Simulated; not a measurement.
# AsPb3: which structure is lowest

Which of 2 starting structures gives the lowest energy for AsPb3? Each is relaxed alike.

Method: DFT PBE, scalar-relativistic, plane waves, PAW.

**1. The starting structure**

It takes space group Fm-3m (No. 225, cubic). Conventional cell: a = 7.899 Å, b = 7.899 Å, c = 7.899 Å, α = 90.00°, β = 90.00°, γ = 90.00°. As (site symmetry m-3m) is surrounded by 8 Pb at 3.42 Å. Pb (site symmetry m-3m) is surrounded by 8 Pb at 3.42 Å. Pb (site symmetry -43m) is surrounded by 4 As at 3.42 Å and 4 Pb at 3.42 Å.

Coordinates:

```cif
data_structure
_symmetry_space_group_name_H-M 'P 1'
_symmetry_Int_Tables_number 1
_cell_length_a 5.5854
_cell_length_b 5.5854
_cell_length_c 5.5854
_cell_angle_alpha 60.000
_cell_angle_beta 60.000
_cell_angle_gamma 60.000
_cell_volume 123.21
loop_
_atom_site_label
_atom_site_type_symbol
_atom_site_fract_x
_atom_site_fract_y
_atom_site_fract_z
_atom_site_occupancy
As1 As 0.00000 0.00000 0.00000 1
Pb1 Pb 0.50000 0.50000 0.50000 1
Pb2 Pb 0.25000 0.25000 0.25000 1
Pb3 Pb 0.75000 0.75000 0.75000 1
```

This is candidate A: BiF3 (D0_3) type (Fm-3m, No. 225).

**2. Probe: one point at the start (candidate A)**

Input file input.yaml:

```yaml
crystal:
  lattice:
    - [0.0, 3.9494481439, 3.9494481439]
    - [3.9494481439, 0.0, 3.9494481439]
    - [3.9494481439, 3.9494481439, 0.0]
  atoms:
    - { symbol: As, position: [0.0, 0.0, 0.0] }
    - { symbol: Pb, position: [0.5, 0.5, 0.5] }
    - { symbol: Pb, position: [0.25, 0.25, 0.25] }
    - { symbol: Pb, position: [0.75, 0.75, 0.75] }
basis:
  ecutwfc: 420
kpoints:
  mp_grid: { grid: [4, 4, 4] }
hamiltonian:
  xc: pbe
scf:
  occupations: { method: gaussian, width: 0.1 }
  lower_state_search: "off"
output:
  forces: true
  stress: true
  eigenvalues: true
```

On the command line:

```sh
$ dft run input.yaml --threads 1 --pin off --max-ram 2560MiB --backend cpu --events-out ev --progress --plain --runs-dir out
```

Standard output (excerpt; [...] marks lines left out):

```text
[...]
SCF converged after 7 iterations
Free energy (F): -40574.377926 eV
[...]
E sigma→0 (E₀):  -40574.357147 eV
Entropy (-TS):   -0.041558 eV (-10.390 meV/atom)
Fermi energy:    9.548497 eV
[...]
--- Forces (eV/Å), atoms counted from 1 ---
  atom   1  As     0.00000000    -0.00000000     0.00000000
  atom   2  Pb     0.00000000     0.00000000    -0.00000000
  atom   3  Pb    -0.00000000    -0.00000000    -0.00000000
  atom   4  Pb    -0.00000000    -0.00000000    -0.00000000
[...]
--- Stress (GPa, compression-positive) ---
       -2.453301       0.000000       0.000000
       -0.000000      -2.453301       0.000000
        0.000000      -0.000000      -2.453301
  P = ⅓ Tr σ = -2.4533 GPa (-24.533 kbar)
--- Band table (eV; the first three rows and the last of 8) ---
[...]
```

It took 2.4 s on 1 thread of Arm Neoverse V2, shared host; peak memory 0.37 GiB.

Read-out: pressure -2.5 GPa, largest force 0.00 eV/Å, gap on this mesh none (metal). By this gap the next run takes a mesh of 10×10×10.

**3. The relaxation (candidate A)**

Edit input.yaml of step 2 so:

```diff
@@ -13,3 +13,3 @@
 kpoints:
-  mp_grid: { grid: [4, 4, 4] }
+  mp_grid: { grid: [10, 10, 10] }
 hamiltonian:
@@ -18,3 +18,2 @@
   occupations: { method: gaussian, width: 0.1 }
-  lower_state_search: "off"
 output:
@@ -23 +22,10 @@
   eigenvalues: true
+  write_density: true
+  write_potential: true
+  elf: true
+  volumetric_format: npy
+relax:
+  adjacent_minimum: "off"
+  f_tol: 0.01
+  max_steps: 80
+  cell: { stress_tol: 0.05 }
```

On the command line:

```sh
$ dft run input.yaml --threads 1 --pin off --max-ram 2560MiB --backend cpu --events-out ev --progress --plain --runs-dir out
```

Standard output:

```text
Warning: RAYON_NUM_THREADS=1 ignored (pool sized by the plan → 1); use --threads N
Engine: dft, aarch64-unknown-linux-gnu
Pseudopotentials: kind: paw
Pseudopotential: As, paw, valence charge 15, recommended cutoff 420 eV (normal), As.paw
Pseudopotential: Pb, paw, valence charge 14, recommended cutoff 420 eV (normal), Pb.paw
Functional definition: PBE
  parameter kappa = 0.804
  parameter beta = 0.06672455060314922
  exchange = pbe_x(kappa = kappa, mu = beta*pi^2/3)
  correlation = pbe_c(beta = beta)
Crystal: 4 atoms, lattice volume = 123.208 Å³
Basis set: ecut = 420 eV, 2421 PW (Γ), exchange–correlation on 80×80×80 points (8 copies of the dense FFT grid, shifted against one another)
Bands: 35, of which v1, the nominal top of the filled ones, is band 29 counted from 1 (28 counted from 0)
Symmetry: 48 space group operations
Space group: Fm-3m (ITA 225), of the structure as read, at distance tolerance 5.0e-5 Å
k-points: 47 of 1000
Non-local potential: As, projectors of the file, l = 0: 2, l = 1: 2, l = 2: 3, l = 3: 1
Non-local potential: Pb, projectors of the file, l = 0: 2, l = 1: 2, l = 2: 2, l = 3: 2
PAW form: soft (Blöchl's): semilocal exchange-correlation on the pseudo side does not see the compensation charge
PAW one-centre angular grid: As, 590 points (default); XC on 64 Gauss nodes
PAW one-centre angular grid: Pb, 590 points (default); XC on 64 Gauss nodes
Initial density: superposition of atomic densities (neutral atoms: chi_scale 0, normalization atom), corrected by the library's trained network
Initial wavefunctions: pseudopotential atomic-orbital guess
Functional: x = pbe(κ = 0.804, μ = 0.2195149727645171), c = pbe(β = 0.06672455060314922)
SCF iter   1: F=—  HF=-40574.663334 eV  |F-HF|=—  |Δ(HF+E_count)|=         —  Δρ=1.42e-3  dr2=8.97e-3  ethr=1.77e-3  ⟨swp⟩=9.2  Hψ=7845  notcnv=0
preconditioner: auto → Kerker (q_TF=auto, 2.399 Å⁻¹)  [metal: Δε(μ)=0.053 eV  Ē_g=15.157 eV  σ=0.100 eV  W_gap=0.29  n_scr=26 (ndim 8)  ℏωp=22.9 eV  f_vac=0.000  D(μ)=2.07/eV (n_scr^D=14)]
SCF iter   2: F=—  HF=-40574.659933 eV  |F-HF|=—  |Δ(HF+E_count)|=   3.40e-3  Δρ=8.31e-4  dr2=2.79e-3  ethr=1.57e-5  ⟨swp⟩=2.0  Hψ=2614  notcnv=0
SCF iter   3: F=—  HF=-40574.659412 eV  |F-HF|=—  |Δ(HF+E_count)|=   5.21e-4  Δρ=2.94e-4  dr2=2.58e-4  ethr=4.89e-6  ⟨swp⟩=1.9  Hψ=1763  notcnv=0
SCF iter   4: F=—  HF=-40574.659353 eV  |F-HF|=—  |Δ(HF+E_count)|=   5.85e-5  Δρ=9.11e-5  dr2=2.01e-5  ethr=4.54e-7  ⟨swp⟩=2.0  Hψ=2937  notcnv=0
SCF iter   5: F=—  HF=-40574.659350 eV  |F-HF|=—  |Δ(HF+E_count)|=   3.17e-6  Δρ=3.73e-5  dr2=2.18e-6  ethr=3.53e-8  ⟨swp⟩=2.0  Hψ=2946  notcnv=0
SCF iter   6: F=—  HF=-40574.659348 eV  |F-HF|=—  |Δ(HF+E_count)|=   1.47e-6  Δρ=1.32e-5  dr2=1.50e-7  ethr=3.83e-9  ⟨swp⟩=2.0  Hψ=2946  notcnv=0
SCF iter   7: F=-40574.659349 eV  HF=-40574.659349 eV  |F-HF|=1.21e-9  |Δ(HF+E_count)|=   1.31e-7  Δρ=2.74e-6  dr2=1.08e-8  ethr=1.75e-10  ⟨swp⟩=12.3  Hψ=11901  notcnv=0
SCF 1 converged in 7 iterations: F = -40574.659349 eV  dr2 = 1.08e-8
relax step   1: F+E_penalty+E_count = -40574.65934861 eV  Δ(F+E_penalty+E_count) = +0.000e0 eV  max|allowed force component| = 8.095e-18 eV/Å  Δτ_max = 0.0000 Å  P = -2.841 GPa  Ω = 123.208 Å³  (7 SCF iters, dr2 threshold 1.00e-7 eV, accepted)
Crystal: 4 atoms, lattice volume = 114.255 Å³
Basis set: ecut = 420 eV, 2229 PW (Γ), exchange–correlation on 80×80×80 points (8 copies of the dense FFT grid, shifted against one another)
Initial density: handed on by an earlier stage of this run
Initial wavefunctions: those handed on with the density
iter 1 solved again at ethr=3.70e-6 eV; its pass at ethr=3.10e-3 eV (dr2=2.11e-3 eV) is discarded
SCF iter   1: F=—  HF=-40574.744182 eV  |F-HF|=—  |Δ(HF+E_count)|=         —  Δρ=1.02e-3  dr2=2.58e-3  ethr=3.70e-6  ⟨swp⟩=2.8  Hψ=10363  notcnv=0
preconditioner: auto → Kerker (q_TF=auto, 2.430 Å⁻¹)  [metal: Δε(μ)=0.030 eV  Ē_g=15.370 eV  σ=0.100 eV  W_gap=0.17  n_scr=26 (ndim 8)  ℏωp=23.8 eV  f_vac=0.000  D(μ)=1.89/eV (n_scr^D=14)]
SCF iter   2: F=—  HF=-40574.743777 eV  |F-HF|=—  |Δ(HF+E_count)|=   4.05e-4  Δρ=5.25e-4  dr2=4.45e-4  ethr=3.70e-6  ⟨swp⟩=2.8  Hψ=3011  notcnv=0
SCF iter   3: F=—  HF=-40574.743795 eV  |F-HF|=—  |Δ(HF+E_count)|=   1.79e-5  Δρ=2.08e-4  dr2=3.39e-5  ethr=7.80e-7  ⟨swp⟩=2.1  Hψ=2988  notcnv=0
SCF iter   4: F=—  HF=-40574.743798 eV  |F-HF|=—  |Δ(HF+E_count)|=   3.02e-6  Δρ=7.90e-5  dr2=5.56e-6  ethr=5.95e-8  ⟨swp⟩=2.0  Hψ=2997  notcnv=0
SCF iter   5: F=—  HF=-40574.743800 eV  |F-HF|=—  |Δ(HF+E_count)|=   1.29e-6  Δρ=2.05e-5  dr2=4.22e-7  ethr=9.75e-9  ⟨swp⟩=2.0  Hψ=2995  notcnv=0
SCF iter   6: F=-40574.743800 eV  HF=-40574.743800 eV  |F-HF|=3.26e-9  |Δ(HF+E_count)|=   3.32e-7  Δρ=3.96e-6  dr2=1.55e-8  ethr=7.02e-10  ⟨swp⟩=10.4  Hψ=11300  notcnv=0
SCF 2 converged in 6 iterations: F = -40574.743800 eV  dr2 = 1.55e-8
relax step   2: F+E_penalty+E_count = -40574.74379991 eV  Δ(F+E_penalty+E_count) = -8.445e-2 eV  max|allowed force component| = 3.180e-17 eV/Å  Δτ_max = 0.0000 Å  P = +0.085 GPa  Ω = 114.255 Å³  energy of the carried Pulay correction = +1.235e-3 eV  (6 SCF iters, dr2 threshold 4.00e-7 eV, accepted)
Crystal: 4 atoms, lattice volume = 114.498 Å³
iter 1 solved again at ethr=2.90e-8 eV; its pass at ethr=3.10e-3 eV (dr2=1.65e-5 eV) is discarded
SCF iter   1: F=—  HF=-40574.743823 eV  |F-HF|=—  |Δ(HF+E_count)|=         —  Δρ=3.28e-5  dr2=3.10e-6  ethr=2.90e-8  ⟨swp⟩=3.0  Hψ=8604  notcnv=0
preconditioner: auto → Kerker (q_TF=auto, 2.429 Å⁻¹)  [metal: Δε(μ)=0.032 eV  Ē_g=15.383 eV  σ=0.100 eV  W_gap=0.18  n_scr=26 (ndim 8)  ℏωp=23.8 eV  f_vac=0.000  D(μ)=1.83/eV (n_scr^D=14)]
SCF iter   2: F=—  HF=-40574.743820 eV  |F-HF|=—  |Δ(HF+E_count)|=   3.07e-6  Δρ=1.63e-5  dr2=5.29e-7  ethr=5.44e-9  ⟨swp⟩=2.3  Hψ=2782  notcnv=0
SCF iter   3: F=—  HF=-40574.743820 eV  |F-HF|=—  |Δ(HF+E_count)|=   4.50e-8  Δρ=6.27e-6  dr2=3.47e-8  ethr=9.27e-10  ⟨swp⟩=2.1  Hψ=2978  notcnv=0
SCF iter   4: F=-40574.743820 eV  HF=-40574.743820 eV  |F-HF|=1.46e-10  |Δ(HF+E_count)|=   1.75e-9  Δρ=2.61e-6  dr2=5.04e-9  ethr=3.20e-11  ⟨swp⟩=9.2  Hψ=10215  notcnv=0
SCF 3 converged in 4 iterations: F = -40574.743820 eV  dr2 = 5.04e-9
relax step   3: F+E_penalty+E_count = -40574.74381988 eV  Δ(F+E_penalty+E_count) = -1.997e-5 eV  max|allowed force component| = 3.701e-17 eV/Å  Δτ_max = 0.0000 Å  P = -0.013 GPa  Ω = 114.498 Å³  energy of the carried Pulay correction = +1.200e-3 eV  (4 SCF iters, dr2 threshold 1.83e-8 eV, accepted)
Initial wavefunctions: pseudopotential atomic-orbital guess (no wavefunctions were taken with the density)
iter 1 solved again at ethr=1.25e-7 eV; its pass at ethr=3.10e-3 eV (dr2=7.14e-5 eV) is discarded
SCF iter   1: F=—  HF=-40574.742713 eV  |F-HF|=—  |Δ(HF+E_count)|=         —  Δρ=9.59e-5  dr2=2.00e-6  ethr=1.25e-7  ⟨swp⟩=3.1  Hψ=12443  notcnv=0
preconditioner: auto → Kerker (q_TF=auto, 2.429 Å⁻¹)  [metal: Δε(μ)=0.032 eV  Ē_g=15.382 eV  σ=0.100 eV  W_gap=0.18  n_scr=26 (ndim 8)  ℏωp=23.8 eV  f_vac=0.000  D(μ)=1.84/eV (n_scr^D=14)]
SCF iter   2: F=—  HF=-40574.742712 eV  |F-HF|=—  |Δ(HF+E_count)|=   5.20e-7  Δρ=5.05e-5  dr2=5.46e-7  ethr=3.51e-9  ⟨swp⟩=2.0  Hψ=2901  notcnv=0
SCF iter   3: F=—  HF=-40574.742713 eV  |F-HF|=—  |Δ(HF+E_count)|=   4.93e-7  Δρ=1.17e-5  dr2=4.10e-8  ethr=9.58e-10  ⟨swp⟩=2.1  Hψ=2701  notcnv=0
SCF iter   4: F=—  HF=-40574.742713 eV  |F-HF|=—  |Δ(HF+E_count)|=   1.54e-8  Δρ=3.57e-6  dr2=6.89e-9  ethr=7.19e-11  ⟨swp⟩=2.0  Hψ=2992  notcnv=0
SCF iter   5: F=—  HF=-40574.742713 eV  |F-HF|=—  |Δ(HF+E_count)|=  5.46e-10  Δρ=3.45e-7  dr2=1.76e-10  ethr=1.21e-11  ⟨swp⟩=2.0  Hψ=2998  notcnv=0
SCF iter   6: F=-40574.742713 eV  HF=-40574.742713 eV  |F-HF|=7.28e-12  |Δ(HF+E_count)|=  5.82e-11  Δρ=1.16e-7  dr2=1.26e-11  ethr=1.00e-12  ⟨swp⟩=8.0  Hψ=8636  notcnv=0
SCF 4 converged in 6 iterations: F = -40574.742713 eV  dr2 = 1.26e-11
relax step   4: F+E_penalty+E_count = -40574.74271267 eV  Δ(F+E_penalty+E_count) = +1.107e-3 eV  max|allowed force component| = 2.660e-17 eV/Å  Δτ_max = 0.0000 Å  P = -0.018 GPa  Ω = 114.498 Å³  stress off target by 1.79e-2 GPa  SCF on the basis re-selected at this cell (its energy is not comparable with the rows above)  (6 SCF iters)
basis re-selected at this cell: Δ(F+E_penalty+E_count) = +1.107e-3 eV, ΔP = -0.005 GPa vs the last step (what re-selecting the basis moved, of the pressure what is left beyond the Pulay correction that the steps carried, after the strain that the cell walked since its last selection, with what the two solves' SCF thresholds leave and, on support functions, any second-order correction that the steps lacked; it is no measure of the basis error at this ecutwfc). This SCF's stress stands 1.79e-2 GPa from its target on what of the cell is left free (relax.cell.stress_tol is 5.00e-2 GPa) and its largest allowed force component is 2.66e-17 eV/Å (relax.f_tol is 1.00e-2 eV/Å): within both
SCF converged after 6 iterations
Free energy (F): -40574.742713 eV
Harris-Foulkes:  -40574.742713 eV  (|F-HF|=7.28e-12)
Internal energy: -40574.733529 eV  (E = F + TS)
E sigma→0 (E₀):  -40574.738121 eV
Entropy (-TS):   -0.009184 eV (-2.296 meV/atom)
Fermi energy:    10.561344 eV
--- Per-component energies (eV) ---
  E_band       = -354.973540
  E_kinetic    = 966.648033
  E_local      = -4752.834549  (includes V_loc(G=0)·N_el)
  E_nonlocal   = 377.828829
  E_hartree    = 2149.453881
  E_xc         = -740.431471
  E_vxc        = -475.158645  (∫ρ·V_xc dr)
  E_paw        = -33050.780543  (= ΣΔE_a)
  E_vpaw       = -770.365227  (= ΣTr[D̂ρ^β])
  E_aug_tail   = 0.000161  (compensation charges beyond the density's cutoff)
  E_ewald      = -5524.617870
  E_smearing   = -0.009184  (= −TS)
  E_closure    = 0.000000  (closes the sum)
  Σ components = -40574.742713   (vs F -40574.742713, Δ=0.00e0)
--- Forces (eV/Å), atoms counted from 1 ---
  atom   1  As     0.00000000    -0.00000000     0.00000000
  atom   2  Pb     0.00000000     0.00000000    -0.00000000
  atom   3  Pb     0.00000000     0.00000000     0.00000000
  atom   4  Pb    -0.00000000    -0.00000000    -0.00000000
  max |Σ_I F_I| component: 1.16e-17 eV/Å
--- Stress (GPa, compression-positive) ---
       -0.017915      -0.000000      -0.000000
       -0.000000      -0.017915      -0.000000
       -0.000000       0.000000      -0.017915
  P = ⅓ Tr σ = -0.0179 GPa (-0.179 kbar)
--- Band table (eV; the first three rows and the last of 47) ---
  k-point 0: bands = ["-25.1642", "-25.1642", "-25.1642", "-25.1628", "-25.1628", "-6.6205", "-6.6205", "-6.6006", "-6.6006", "-6.6006", "-6.5084", "-6.5084", "-6.5084", "-6.3667", "-6.3667", "-6.3564", "-6.3564", "-6.3040", "-6.3040", "-6.3040", "-1.6254", "1.9232", "3.6078", "5.2485", "8.6683", "8.6683", "8.6683", "9.5084", "9.5084", "9.5084", "10.1269", "10.1269", "10.1269", "15.1320", "15.1320"]
  k-point 1: bands = ["-25.1642", "-25.1642", "-25.1642", "-25.1628", "-25.1628", "-6.6147", "-6.6147", "-6.6080", "-6.6063", "-6.6063", "-6.5031", "-6.5031", "-6.4941", "-6.3720", "-6.3720", "-6.3581", "-6.3581", "-6.3127", "-6.3016", "-6.3016", "-1.5536", "1.8793", "3.5162", "5.0607", "8.2265", "8.4956", "8.4956", "9.5931", "9.5931", "9.9701", "10.2204", "10.2204", "10.8959", "15.3911", "15.3911"]
  k-point 2: bands = ["-25.1642", "-25.1642", "-25.1642", "-25.1628", "-25.1628", "-6.6203", "-6.6203", "-6.6179", "-6.5967", "-6.5967", "-6.4913", "-6.4913", "-6.4664", "-6.3869", "-6.3869", "-6.3628", "-6.3628", "-6.3355", "-6.2960", "-6.2960", "-1.3400", "1.7318", "3.2473", "4.6305", "8.0145", "8.2469", "8.2469", "9.3867", "9.3867", "10.7657", "10.7657", "10.8856", "12.3863", "15.1160", "16.0472"]
  k-point 46: bands = ["-25.1642", "-25.1642", "-25.1642", "-25.1628", "-25.1628", "-6.6528", "-6.6385", "-6.6150", "-6.5607", "-6.5156", "-6.5025", "-6.4831", "-6.4385", "-6.4212", "-6.4189", "-6.3986", "-6.3888", "-6.3385", "-6.3017", "-6.2578", "0.2142", "1.6411", "1.8010", "2.0567", "7.5051", "7.7081", "8.7373", "8.9756", "11.9712", "12.1941", "13.5126", "13.6461", "14.0956", "14.6759", "14.6783"]
--- Relaxed structure (3 steps of the walk, 3 accepted, 1 SCFs on fresh bases) ---
  F+E_penalty+E_count = -40574.74271267 eV   max|allowed force component| = 2.660e-17 eV/Å   (the final SCF, on the basis selected at the relaxed cell)
  cell:  # Å, volume = 114.4977 Å³
    - [-2.101840963569431e-34, 3.85409384368463, 3.85409384368463]
    - [3.85409384368463, -7.643058049343385e-34, 3.85409384368463]
    - [3.85409384368463, 3.85409384368463, -3.184607520559745e-35]
  atoms:
    - { symbol: As, position: [3.812903916764363e-35, -1.0054510161859065e-34, 1.8096213426774974e-36] }
    - { symbol: Pb, position: [0.5, 0.5, 0.5] }
    - { symbol: Pb, position: [0.25, 0.25, 0.25] }
    - { symbol: Pb, position: [0.7500000000000001, 0.7500000000000001, 0.7500000000000001] }
```

Run time: 49 s. Hardware: 1 thread of Arm Neoverse V2, shared host; peak memory 0.48 GiB.

The steps of the relaxation:

| step | E - E(step 1) (eV/cell) | largest force component (eV/Å) | pressure (GPa) | volume (Å³) |
| --- | --- | --- | --- | --- |
| 1 | 0.0000 | 0.0000 | -2.84 | 123.21 |
| 2 | -0.0845 | 0.0000 | 0.09 | 114.25 |
| 3 | -0.0845 | 0.0000 | -0.01 | 114.50 |
| 4 | -0.0834 | 0.0000 | -0.02 | 114.50 |

Step 1 is the start. Step 4 repeats the geometry before it on a plane-wave basis chosen anew for that cell, so its energy need not be comparable with the rows above.

Lengths and angles in the start's conventional setting:

|  | before | after | change |
| --- | --- | --- | --- |
| a (Å) | 7.899 | 7.708 | -2.4 % |
| b (Å) | 7.899 | 7.708 | -2.4 % |
| c (Å) | 7.899 | 7.708 | -2.4 % |
| volume (Å³/atom) | 30.80 | 28.62 | -7.1 % |
| shortest distance (Å) | 3.420 | 3.338 | -2.4 % |
| space group (0.01 Å) | Fm-3m | Fm-3m | same |

Forces and stress were held to the start's 48 operations: a distortion of lower symmetry was not tested.

The maps below are laid out on this run's own conventional cell (a, b, c = 7.708, 7.708, 7.708 Å).

Density in a lattice plane of the grid's cell (edges 7.71 and 7.71 Å, at 0.000 of the third edge), which holds As and Pb.

Values in e/Å³, 12 rows by 12 columns:
```
 2.79  0.64  0.15  0.07  0.16  1.02  2.93  1.02  0.16  0.07  0.15  0.63
 0.21  0.15  0.08  0.07  0.09  0.16  0.25  0.16  0.09  0.07  0.08  0.15
 0.08  0.07  0.07  0.07  0.07  0.07  0.08  0.07  0.07  0.07  0.07  0.07
 0.25  0.16  0.09  0.07  0.08  0.15  0.21  0.15  0.08  0.07  0.09  0.16
 2.93  1.02  0.16  0.07  0.15  0.64  2.79  0.63  0.15  0.07  0.16  1.02
10.35  2.93  0.25  0.08  0.21  2.79 33.81  2.79  0.21  0.08  0.25  2.93
 2.93  1.02  0.16  0.07  0.15  0.63  2.79  0.64  0.15  0.07  0.16  1.02
 0.25  0.16  0.09  0.07  0.08  0.15  0.21  0.15  0.08  0.07  0.09  0.16
 0.08  0.07  0.07  0.07  0.07  0.07  0.08  0.07  0.07  0.07  0.07  0.07
 0.21  0.15  0.08  0.07  0.09  0.16  0.25  0.16  0.09  0.07  0.08  0.15
 2.79  0.63  0.15  0.07  0.16  1.02  2.93  1.02  0.16  0.07  0.15  0.64
33.81  2.79  0.21  0.08  0.25  2.93 10.35  2.93  0.25  0.08  0.21  2.79
```
Columns run along the first of these edges and rows up along the second, over one cell in 12 and 12 even steps from the bottom left corner. Atoms in the plane (fractional): As at (0.00, 0.00), As at (0.50, 0.50), Pb at (0.00, 0.50), Pb at (0.50, 0.00).

ELF in the same plane.

Values, 12 rows by 12 columns:
```
0.55 0.66 0.45 0.14 0.30 0.40 0.25 0.40 0.30 0.14 0.45 0.66
0.56 0.45 0.19 0.12 0.18 0.30 0.33 0.30 0.18 0.12 0.19 0.45
0.14 0.14 0.12 0.11 0.12 0.14 0.14 0.14 0.12 0.11 0.12 0.14
0.33 0.30 0.18 0.12 0.19 0.45 0.56 0.45 0.19 0.12 0.18 0.30
0.25 0.40 0.30 0.14 0.45 0.66 0.55 0.66 0.45 0.14 0.30 0.40
0.00 0.25 0.33 0.14 0.56 0.55 0.46 0.55 0.56 0.14 0.33 0.25
0.25 0.40 0.30 0.14 0.45 0.66 0.55 0.66 0.45 0.14 0.30 0.40
0.33 0.30 0.18 0.12 0.19 0.45 0.56 0.45 0.19 0.12 0.18 0.30
0.14 0.14 0.12 0.11 0.12 0.14 0.14 0.14 0.12 0.11 0.12 0.14
0.56 0.45 0.19 0.12 0.18 0.30 0.33 0.30 0.18 0.12 0.19 0.45
0.55 0.66 0.45 0.14 0.30 0.40 0.25 0.40 0.30 0.14 0.45 0.66
0.46 0.55 0.56 0.14 0.33 0.25 0.00 0.25 0.33 0.14 0.56 0.55
```
Columns run along the first of these edges and rows up along the second, over one cell in 12 and 12 even steps from the bottom left corner. Atoms in the plane (fractional): As at (0.00, 0.00), As at (0.50, 0.50), Pb at (0.00, 0.50), Pb at (0.50, 0.00).

Both are smooth fields of the valence electrons: close to the nuclei they are not physical.

The highest ELF values outside the cores: 0.67 in the shell around As, 0.9 Å from As.

[end of part 1 of 2]
